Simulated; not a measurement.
**Ta3P: candidate structures**

Aim: relax 2 candidate structures of Ta3P by the same steps and rank them by energy.

Method: DFT PBE, scalar-relativistic, plane waves, PAW.

## 1. The structure to begin with

The structure is tetragonal, space group I4/mmm (No. 139). Conventional cell: a = 3.925 Å, b = 3.925 Å, c = 8.768 Å, α = 90.00°, β = 90.00°, γ = 90.00°. Around Ta (site symmetry 4/mmm) lie 4 P at 2.78 Å and 8 Ta at 2.94 Å. Around Ta (site symmetry -4m2) lie 8 Ta at 2.78 to 2.94 Å and 4 P at 2.94 Å. P (site symmetry 4/mmm) is surrounded by 12 Ta at 2.78 to 2.94 Å.

Coordinates:

```cif
data_structure
_symmetry_space_group_name_H-M 'I4/mmm'
_symmetry_Int_Tables_number 139
_cell_length_a 3.9253
_cell_length_b 3.9253
_cell_length_c 8.7683
_cell_angle_alpha 90.000
_cell_angle_beta 90.000
_cell_angle_gamma 90.000
_cell_volume 135.10
loop_
_atom_site_label
_atom_site_type_symbol
_atom_site_symmetry_multiplicity
_atom_site_Wyckoff_symbol
_atom_site_fract_x
_atom_site_fract_y
_atom_site_fract_z
_atom_site_occupancy
Ta1 Ta 2 b 0.50000 0.50000 0.00000 1
Ta2 Ta 4 d 0.50000 0.00000 0.25000 1
P1 P 2 a 0.00000 0.00000 0.00000 1
```

This is candidate A: TiAl3 (D0_22) type (I4/mmm, No. 139).

## 2. Quick check of gap, pressure and forces (candidate A)

Input file input.yaml:

```yaml
crystal:
  lattice:
    - [-1.962663036, 1.962663036, 4.3841304182]
    - [1.962663036, -1.962663036, 4.3841304182]
    - [1.962663036, 1.962663036, -4.3841304182]
  atoms:
    - { symbol: Ta, position: [0.5, 0.5, 0.0] }
    - { symbol: Ta, position: [0.25, 0.75, 0.5] }
    - { symbol: Ta, position: [0.75, 0.25, 0.5] }
    - { symbol: P, position: [0.0, 0.0, 0.0] }
basis:
  ecutwfc: 420
kpoints:
  mp_grid: { grid: [6, 6, 6] }
hamiltonian:
  xc: pbe
scf:
  occupations: { method: gaussian, width: 0.1 }
  lower_state_search: "off"
output:
  forces: true
  stress: true
  eigenvalues: true
```

Run with:

```sh
$ dft run input.yaml --threads 1 --pin off --max-ram 2560MiB --backend cpu --events-out ev --progress --plain --runs-dir out
```

The log of the run, cut to the lines that bear on the results:

```text
[...]
SCF converged after 6 iterations
Free energy (F): -30552.615040 eV
[...]
E sigma→0 (E₀):  -30552.609090 eV
Entropy (-TS):   -0.011900 eV (-2.975 meV/atom)
Fermi energy:    17.945267 eV
[...]
--- Forces (eV/Å), atoms counted from 1 ---
  atom   1  Ta    -0.00000000     0.00000000     0.00000000
  atom   2  Ta     0.00000000    -0.00000000     0.00000000
  atom   3  Ta     0.00000000     0.00000000     0.00000000
  atom   4  P     -0.00000000     0.00000000     0.00000000
[...]
--- Stress (GPa, compression-positive) ---
       -3.183658       0.000000      -0.000000
        0.000000      -3.183658      -0.000000
        0.000000       0.000000       0.189558
  P = ⅓ Tr σ = -2.0593 GPa (-20.593 kbar)
--- Band table (eV; the first three rows and the last of 30) ---
  k-point 0: bands = ["-49.7668", "-49.6575", "-49.5442", "-16.6697", "-16.6362", "-16.6362", "-16.4149", "-16.4149", "-16.1098", "-15.7371", "-15.6955", "-15.6955", "5.3212", "12.4364", "12.7906", "14.0534", "14.0534", "14.8969", "15.9507", "16.3339", "17.1176", "17.5783", "17.5783", [...]
[...]
```

Run time: 2.8 s. Hardware: 1 thread of Arm Neoverse V2, shared host; peak memory 0.35 GiB.

From the probe: pressure -2.1 GPa, largest force 0.00 eV/Å, gap on this mesh none (metal). The gap decides the next run's mesh: 16×16×16 points.

## 3. Full relaxation (candidate A)

Edit input.yaml of step 2 so:

```diff
@@ -13,3 +13,3 @@
 kpoints:
-  mp_grid: { grid: [6, 6, 6] }
+  mp_grid: { grid: [16, 16, 16] }
 hamiltonian:
@@ -18,3 +18,2 @@
   occupations: { method: gaussian, width: 0.1 }
-  lower_state_search: "off"
 output:
@@ -23 +22,6 @@
   eigenvalues: true
+relax:
+  adjacent_minimum: "off"
+  f_tol: 0.01
+  max_steps: 80
+  cell: { stress_tol: 0.05 }
```

Run with:

```sh
$ dft run input.yaml --threads 1 --pin off --max-ram 2560MiB --backend cpu --events-out ev --progress --plain --runs-dir out
```

The log of the run:

```text
Warning: RAYON_NUM_THREADS=1 ignored (pool sized by the plan → 1); use --threads N
Engine: dft, aarch64-unknown-linux-gnu
Pseudopotentials: kind: paw
Pseudopotential: Ta, paw, valence charge 13, recommended cutoff 420 eV (normal), Ta.paw
Pseudopotential: P, paw, valence charge 5, recommended cutoff 420 eV (normal), P.paw
Functional definition: PBE
  parameter kappa = 0.804
  parameter beta = 0.06672455060314922
  exchange = pbe_x(kappa = kappa, mu = beta*pi^2/3)
  correlation = pbe_c(beta = beta)
Crystal: 4 atoms, lattice volume = 67.551 Å³
Basis set: ecut = 420 eV, 1339 PW (Γ), exchange–correlation on 72×72×72 points (8 copies of the dense FFT grid, shifted against one another)
Bands: 27, of which v1, the nominal top of the filled ones, is band 22 counted from 1 (21 counted from 0)
Symmetry: 16 space group operations
Space group: I4/mmm (ITA 139), of the structure as read, at distance tolerance 4.1e-5 Å
k-points: 349 of 4096
Non-local potential: Ta, projectors of the file, l = 0: 3, l = 1: 2, l = 2: 2, l = 3: 1
Non-local potential: P, projectors of the file, l = 0: 2, l = 1: 2, l = 2: 2
PAW form: soft (Blöchl's): semilocal exchange-correlation on the pseudo side does not see the compensation charge
PAW one-centre angular grid: Ta, 590 points (default); XC on 64 Gauss nodes
PAW one-centre angular grid: P, 110 points (default); XC on 64 Gauss nodes
Initial density: superposition of atomic densities (neutral atoms: chi_scale 0, normalization atom), corrected by the library's trained network
Initial wavefunctions: pseudopotential atomic-orbital guess
Functional: x = pbe(κ = 0.804, μ = 0.2195149727645171), c = pbe(β = 0.06672455060314922)
SCF iter   1: F=—  HF=-30552.628970 eV  |F-HF|=—  |Δ(HF+E_count)|=         —  Δρ=7.16e-3  dr2=2.42e-2  ethr=1.77e-3  ⟨swp⟩=5.3  Hψ=40204  notcnv=0
preconditioner: auto → Kerker (q_TF=auto, 2.540 Å⁻¹)  [metal: Δε(μ)=0.005 eV  Ē_g=5.495 eV  σ=0.100 eV  W_gap=0.03  n_scr=14 (ndim 8)  ℏωp=20.2 eV  f_vac=0.000  D(μ)=2.01/eV (n_scr^D=14)]
SCF iter   2: F=—  HF=-30552.625696 eV  |F-HF|=—  |Δ(HF+E_count)|=   3.27e-3  Δρ=4.10e-3  dr2=7.45e-3  ethr=5.51e-5  ⟨swp⟩=1.0  Hψ=12215  notcnv=0
SCF iter   3: F=—  HF=-30552.624639 eV  |F-HF|=—  |Δ(HF+E_count)|=   1.06e-3  Δρ=5.99e-4  dr2=2.53e-4  ethr=1.69e-5  ⟨swp⟩=2.0  Hψ=11970  notcnv=0
SCF iter   4: F=—  HF=-30552.624612 eV  |F-HF|=—  |Δ(HF+E_count)|=   2.74e-5  Δρ=1.55e-4  dr2=2.18e-5  ethr=5.74e-7  ⟨swp⟩=2.0  Hψ=11950  notcnv=0
SCF iter   5: F=—  HF=-30552.624607 eV  |F-HF|=—  |Δ(HF+E_count)|=   5.14e-6  Δρ=5.06e-5  dr2=3.96e-6  ethr=4.95e-8  ⟨swp⟩=2.0  Hψ=12314  notcnv=0
SCF iter   6: F=-30552.624606 eV  HF=-30552.624606 eV  |F-HF|=8.17e-9  |Δ(HF+E_count)|=   6.76e-7  Δρ=1.19e-5  dr2=6.81e-8  ethr=2.27e-10  ⟨swp⟩=6.0  Hψ=41835  notcnv=0
SCF 1 converged in 6 iterations: F = -30552.624606 eV  dr2 = 6.81e-8
relax step   1: F+E_penalty+E_count = -30552.62460590 eV  Δ(F+E_penalty+E_count) = +0.000e0 eV  max|allowed force component| = 3.036e-18 eV/Å  Δτ_max = 0.0000 Å  P = -1.995 GPa  Ω = 67.551 Å³  (6 SCF iters, dr2 threshold 1.00e-7 eV, accepted)
Crystal: 4 atoms, lattice volume = 65.533 Å³
Basis set: ecut = 420 eV, 1315 PW (Γ), exchange–correlation on 72×72×72 points (8 copies of the dense FFT grid, shifted against one another)
Initial density: handed on by an earlier stage of this run
Initial wavefunctions: those handed on with the density
iter 1 solved again at ethr=4.05e-5 eV; its pass at ethr=3.10e-3 eV (dr2=1.78e-2 eV) is discarded
SCF iter   1: F=—  HF=-30552.630936 eV  |F-HF|=—  |Δ(HF+E_count)|=         —  Δρ=3.64e-3  dr2=1.80e-2  ethr=4.05e-5  ⟨swp⟩=1.1  Hψ=55932  notcnv=0
preconditioner: auto → Kerker (q_TF=auto, 2.553 Å⁻¹)  [metal: Δε(μ)=0.008 eV  Ē_g=5.675 eV  σ=0.100 eV  W_gap=0.04  n_scr=14 (ndim 8)  ℏωp=20.5 eV  f_vac=0.000  D(μ)=2.12/eV (n_scr^D=14)]
SCF iter   2: F=—  HF=-30552.628617 eV  |F-HF|=—  |Δ(HF+E_count)|=   2.32e-3  Δρ=1.75e-3  dr2=2.80e-3  ethr=4.05e-5  ⟨swp⟩=1.9  Hψ=10487  notcnv=0
SCF iter   3: F=—  HF=-30552.628120 eV  |F-HF|=—  |Δ(HF+E_count)|=   4.97e-4  Δρ=5.45e-4  dr2=2.85e-4  ethr=6.37e-6  ⟨swp⟩=2.1  Hψ=11743  notcnv=0
SCF iter   4: F=—  HF=-30552.628057 eV  |F-HF|=—  |Δ(HF+E_count)|=   6.27e-5  Δρ=1.05e-4  dr2=8.25e-6  ethr=6.48e-7  ⟨swp⟩=2.1  Hψ=12134  notcnv=0
SCF iter   5: F=-30552.628056 eV  HF=-30552.628056 eV  |F-HF|=1.95e-7  |Δ(HF+E_count)|=   1.44e-6  Δρ=2.22e-5  dr2=3.94e-7  ethr=9.09e-10  ⟨swp⟩=4.8  Hψ=46390  notcnv=0
SCF 2 converged in 5 iterations: F = -30552.628056 eV  dr2 = 3.94e-7
relax step   2: F+E_penalty+E_count = -30552.62805570 eV  Δ(F+E_penalty+E_count) = -3.450e-3 eV  max|allowed force component| = 2.602e-18 eV/Å  Δτ_max = 0.0000 Å  P = +3.798 GPa  Ω = 65.533 Å³  energy of the carried Pulay correction = +6.671e-4 eV  (5 SCF iters, dr2 threshold 4.00e-7 eV, accepted)
Crystal: 4 atoms, lattice volume = 66.864 Å³
Basis set: ecut = 420 eV, 1331 PW (Γ), exchange–correlation on 72×72×72 points (8 copies of the dense FFT grid, shifted against one another)
iter 1 solved again at ethr=6.73e-6 eV; its pass at ethr=3.10e-3 eV (dr2=2.96e-3 eV) is discarded
SCF iter   1: F=—  HF=-30552.642801 eV  |F-HF|=—  |Δ(HF+E_count)|=         —  Δρ=1.26e-3  dr2=2.87e-3  ethr=6.73e-6  ⟨swp⟩=1.6  Hψ=50122  notcnv=0
preconditioner: auto → Kerker (q_TF=auto, 2.544 Å⁻¹)  [metal: Δε(μ)=0.008 eV  Ē_g=5.595 eV  σ=0.100 eV  W_gap=0.04  n_scr=14 (ndim 8)  ℏωp=20.3 eV  f_vac=0.000  D(μ)=2.14/eV (n_scr^D=14)]
SCF iter   2: F=—  HF=-30552.642397 eV  |F-HF|=—  |Δ(HF+E_count)|=   4.05e-4  Δρ=6.38e-4  dr2=7.03e-4  ethr=6.51e-6  ⟨swp⟩=1.7  Hψ=10133  notcnv=0
SCF iter   3: F=—  HF=-30552.642231 eV  |F-HF|=—  |Δ(HF+E_count)|=   1.65e-4  Δρ=1.44e-4  dr2=3.29e-5  ethr=1.60e-6  ⟨swp⟩=2.0  Hψ=12543  notcnv=0
SCF iter   4: F=—  HF=-30552.642221 eV  |F-HF|=—  |Δ(HF+E_count)|=   1.08e-5  Δρ=5.19e-5  dr2=2.39e-6  ethr=7.48e-8  ⟨swp⟩=2.0  Hψ=12108  notcnv=0
SCF iter   5: F=-30552.642220 eV  HF=-30552.642220 eV  |F-HF|=7.71e-8  |Δ(HF+E_count)|=   5.63e-7  Δρ=1.25e-5  dr2=1.33e-7  ethr=9.09e-10  ⟨swp⟩=6.9  Hψ=41458  notcnv=0
SCF 3 converged in 5 iterations: F = -30552.642220 eV  dr2 = 1.33e-7
relax step   3: F+E_penalty+E_count = -30552.64221996 eV  Δ(F+E_penalty+E_count) = -1.416e-2 eV  max|allowed force component| = 6.939e-18 eV/Å  Δτ_max = 0.0000 Å  P = -0.211 GPa  Ω = 66.864 Å³  energy of the carried Pulay correction = +2.124e-4 eV  (5 SCF iters, dr2 threshold 4.00e-7 eV, accepted)
Crystal: 4 atoms, lattice volume = 66.793 Å³
iter 1 solved again at ethr=3.00e-8 eV; its pass at ethr=3.10e-3 eV (dr2=1.32e-5 eV) is discarded
SCF iter   1: F=—  HF=-30552.642310 eV  |F-HF|=—  |Δ(HF+E_count)|=         —  Δρ=1.13e-4  dr2=1.43e-5  ethr=3.00e-8  ⟨swp⟩=3.0  Hψ=53288  notcnv=0
preconditioner: auto → Kerker (q_TF=auto, 2.545 Å⁻¹)  [metal: Δε(μ)=0.005 eV  Ē_g=5.592 eV  σ=0.100 eV  W_gap=0.03  n_scr=14 (ndim 8)  ℏωp=20.3 eV  f_vac=0.000  D(μ)=2.14/eV (n_scr^D=14)]
SCF iter   2: F=—  HF=-30552.642306 eV  |F-HF|=—  |Δ(HF+E_count)|=   4.84e-6  Δρ=5.82e-5  dr2=3.34e-6  ethr=3.00e-8  ⟨swp⟩=2.0  Hψ=11683  notcnv=0
SCF iter   3: F=-30552.642305 eV  HF=-30552.642305 eV  |F-HF|=9.24e-8  |Δ(HF+E_count)|=   7.78e-7  Δρ=1.38e-5  dr2=1.60e-7  ethr=4.49e-10  ⟨swp⟩=3.8  Hψ=38815  notcnv=0
SCF 4 converged in 3 iterations: F = -30552.642305 eV  dr2 = 1.60e-7
relax step   4: F+E_penalty+E_count = -30552.64230478 eV  Δ(F+E_penalty+E_count) = -8.482e-5 eV  max|allowed force component| = 3.036e-18 eV/Å  Δτ_max = 0.0000 Å  P = -0.006 GPa  Ω = 66.793 Å³  energy of the carried Pulay correction = +2.369e-4 eV  (3 SCF iters, dr2 threshold 1.97e-7 eV, accepted)
Initial wavefunctions: pseudopotential atomic-orbital guess (no wavefunctions were taken with the density)
iter 1 solved again at ethr=3.97e-8 eV; its pass at ethr=3.10e-3 eV (dr2=1.74e-5 eV) is discarded
SCF iter   1: F=—  HF=-30552.642141 eV  |F-HF|=—  |Δ(HF+E_count)|=         —  Δρ=1.10e-4  dr2=3.92e-7  ethr=3.97e-8  ⟨swp⟩=3.1  Hψ=66941  notcnv=0
SCF iter   2: F=—  HF=-30552.642150 eV  |F-HF|=—  |Δ(HF+E_count)|=   8.97e-6  Δρ=5.63e-5  dr2=1.09e-7  ethr=8.90e-10  ⟨swp⟩=1.4  Hψ=10447  notcnv=0
SCF iter   3: F=—  HF=-30552.642154 eV  |F-HF|=—  |Δ(HF+E_count)|=   3.87e-6  Δρ=2.68e-6  dr2=6.42e-9  ethr=2.48e-10  ⟨swp⟩=2.2  Hψ=13741  notcnv=0
SCF iter   4: F=—  HF=-30552.642154 eV  |F-HF|=—  |Δ(HF+E_count)|=   2.75e-9  Δρ=1.68e-6  dr2=5.86e-10  ethr=1.46e-11  ⟨swp⟩=2.0  Hψ=11517  notcnv=0
SCF iter   5: F=-30552.642154 eV  HF=-30552.642154 eV  |F-HF|=3.64e-12  |Δ(HF+E_count)|=   2.55e-9  Δρ=1.11e-7  dr2=7.42e-12  ethr=1.00e-12  ⟨swp⟩=3.7  Hψ=38480  notcnv=0
SCF 5 converged in 5 iterations: F = -30552.642154 eV  dr2 = 7.42e-12
relax step   5: F+E_penalty+E_count = -30552.64215351 eV  Δ(F+E_penalty+E_count) = +1.513e-4 eV  max|allowed force component| = 3.903e-18 eV/Å  Δτ_max = 0.0000 Å  P = -0.009 GPa  Ω = 66.793 Å³  stress off target by 1.39e-2 GPa  SCF on the basis re-selected at this cell (its energy is not comparable with the rows above)  (5 SCF iters)
basis re-selected at this cell: Δ(F+E_penalty+E_count) = +1.513e-4 eV, ΔP = -0.003 GPa vs the last step (what re-selecting the basis moved, of the pressure what is left beyond the Pulay correction that the steps carried, after the strain that the cell walked since its last selection, with what the two solves' SCF thresholds leave and, on support functions, any second-order correction that the steps lacked; it is no measure of the basis error at this ecutwfc). This SCF's stress stands 1.39e-2 GPa from its target on what of the cell is left free (relax.cell.stress_tol is 5.00e-2 GPa) and its largest allowed force component is 3.90e-18 eV/Å (relax.f_tol is 1.00e-2 eV/Å): within both
SCF converged after 5 iterations
Free energy (F): -30552.642154 eV
Harris-Foulkes:  -30552.642154 eV  (|F-HF|=3.64e-12)
Internal energy: -30552.631449 eV  (E = F + TS)
E sigma→0 (E₀):  -30552.636801 eV
Entropy (-TS):   -0.010705 eV (-2.676 meV/atom)
Fermi energy:    18.164651 eV
--- Per-component energies (eV) ---
  E_band       = -298.013441
  E_kinetic    = 1173.151720
  E_local      = -1870.465234  (includes V_loc(G=0)·N_el)
  E_nonlocal   = 78.005078
  E_hartree    = 672.169656
  E_xc         = -718.816299
  E_vxc        = -675.652325  (∫ρ·V_xc dr)
  E_paw        = -25759.838044  (= ΣΔE_a)
  E_vpaw       = -347.392482  (= ΣTr[D̂ρ^β])
  E_aug_tail   = 0.000438  (compensation charges beyond the density's cutoff)
  E_ewald      = -4126.838763
  E_smearing   = -0.010705  (= −TS)
  E_closure    = 0.000000  (closes the sum)
  Σ components = -30552.642154   (vs F -30552.642154, Δ=0.00e0)
--- Forces (eV/Å), atoms counted from 1 ---
  atom   1  Ta     0.00000000     0.00000000     0.00000000
  atom   2  Ta     0.00000000     0.00000000     0.00000000
  atom   3  Ta     0.00000000    -0.00000000     0.00000000
  atom   4  P      0.00000000    -0.00000000     0.00000000
  max |Σ_I F_I| component: 5.20e-18 eV/Å
--- Stress (GPa, compression-positive) ---
       -0.013926       0.000000       0.000000
        0.000000      -0.013926       0.000000
        0.000000       0.000000       0.000177
  P = ⅓ Tr σ = -0.0092 GPa (-0.092 kbar)
--- Band table (eV; the first three rows and the last of 349) ---
  k-point 0: bands = ["-49.5747", "-49.3866", "-49.2283", "-16.4374", "-16.3987", "-16.3987", "-16.2392", "-16.2392", "-15.8050", "-15.5202", "-15.3551", "-15.3551", "5.4596", "12.5459", "12.9510", "14.3515", "14.3515", "15.1060", "16.0433", "16.3059", "17.4608", "17.8544", "17.8544", "19.0278", "19.9823", "20.4562", "20.4562"]
  k-point 1: bands = ["-49.5740", "-49.3840", "-49.2315", "-16.4571", "-16.3769", "-16.3584", "-16.2495", "-16.2410", "-15.8005", "-15.5235", "-15.4044", "-15.3515", "5.5359", "12.6364", "13.0074", "13.9584", "14.2998", "15.2585", "16.1878", "16.2535", "17.6286", "17.7723", "17.9000", "18.9763", "20.0997", "20.2790", "20.5731"]
  k-point 2: bands = ["-49.5720", "-49.3765", "-49.2408", "-16.4927", "-16.3340", "-16.2778", "-16.2460", "-16.2423", "-15.7885", "-15.5427", "-15.5339", "-15.3413", "5.7511", "12.6690", "13.1565", "13.4883", "14.1876", "15.5416", "16.1728", "16.5764", "17.0957", "17.9309", "18.3705", "18.7867", "20.2048", "20.3245", "20.8931"]
  k-point 348: bands = ["-49.5614", "-49.4004", "-49.2284", "-16.5300", "-16.5300", "-16.0960", "-16.0876", "-16.0876", "-15.8950", "-15.7968", "-15.3704", "-15.3704", "6.1930", "10.7670", "13.3198", "14.5014", "15.0980", "15.0980", "15.5213", "15.7540", "15.7540", "16.3522", "18.1738", "19.4779", "21.0832", "21.5625", "21.5625"]
--- Relaxed structure (4 steps of the walk, 4 accepted, 1 SCFs on fresh bases) ---
  F+E_penalty+E_count = -30552.64215351 eV   max|allowed force component| = 3.903e-18 eV/Å   (the final SCF, on the basis selected at the relaxed cell)
  cell:  # Å, volume = 66.7934 Å³
    - [-1.9370956188893969, 1.9370956188893969, 4.450116740655263]
    - [1.9370956188893969, -1.9370956188893969, 4.450116740655263]
    - [1.9370956188893969, 1.9370956188893969, -4.450116740655263]
  atoms:
    - { symbol: Ta, position: [0.49999999999999994, 0.49999999999999994, 1.6108304642093669e-34] }
    - { symbol: Ta, position: [0.25, 0.75, 0.5] }
    - { symbol: Ta, position: [0.75, 0.25, 0.5] }
    - { symbol: P, position: [-3.886960815090736e-35, 1.0856257154110081e-34, 1.4656972300222717e-34] }
```

It took 2.2 min on 1 thread of Arm Neoverse V2, shared host; peak memory 0.73 GiB.

Step by step:

```csv
step,energy from step 1 (eV/cell),largest force component (eV/Å),pressure (GPa),volume (Å³)
1,0.0000,0.0000,-1.99,67.55
2,-0.0035,0.0000,3.80,65.53
3,-0.0176,0.0000,-0.21,66.86
4,-0.0177,0.0000,-0.01,66.79
5,-0.0175,0.0000,-0.01,66.79
```

Step 1 is the start. Step 5 repeats the geometry before it on a plane-wave basis chosen anew for that cell, so its energy need not be comparable with the rows above.

Lengths and angles in the start's conventional setting:

|  | before | after | change |
| --- | --- | --- | --- |
| a (Å) | 3.925 | 3.874 | -1.3 % |
| b (Å) | 3.925 | 3.874 | -1.3 % |
| c (Å) | 8.768 | 8.900 | +1.5 % |
| volume (Å³/atom) | 16.89 | 16.70 | -1.1 % |
| shortest distance (Å) | 2.776 | 2.739 | -1.3 % |
| space group (0.01 Å) | I4/mmm | I4/mmm | same |

Forces and stress were held to the start's 16 operations: a distortion of lower symmetry was not tested.

(Continued in part 2 of 4.)
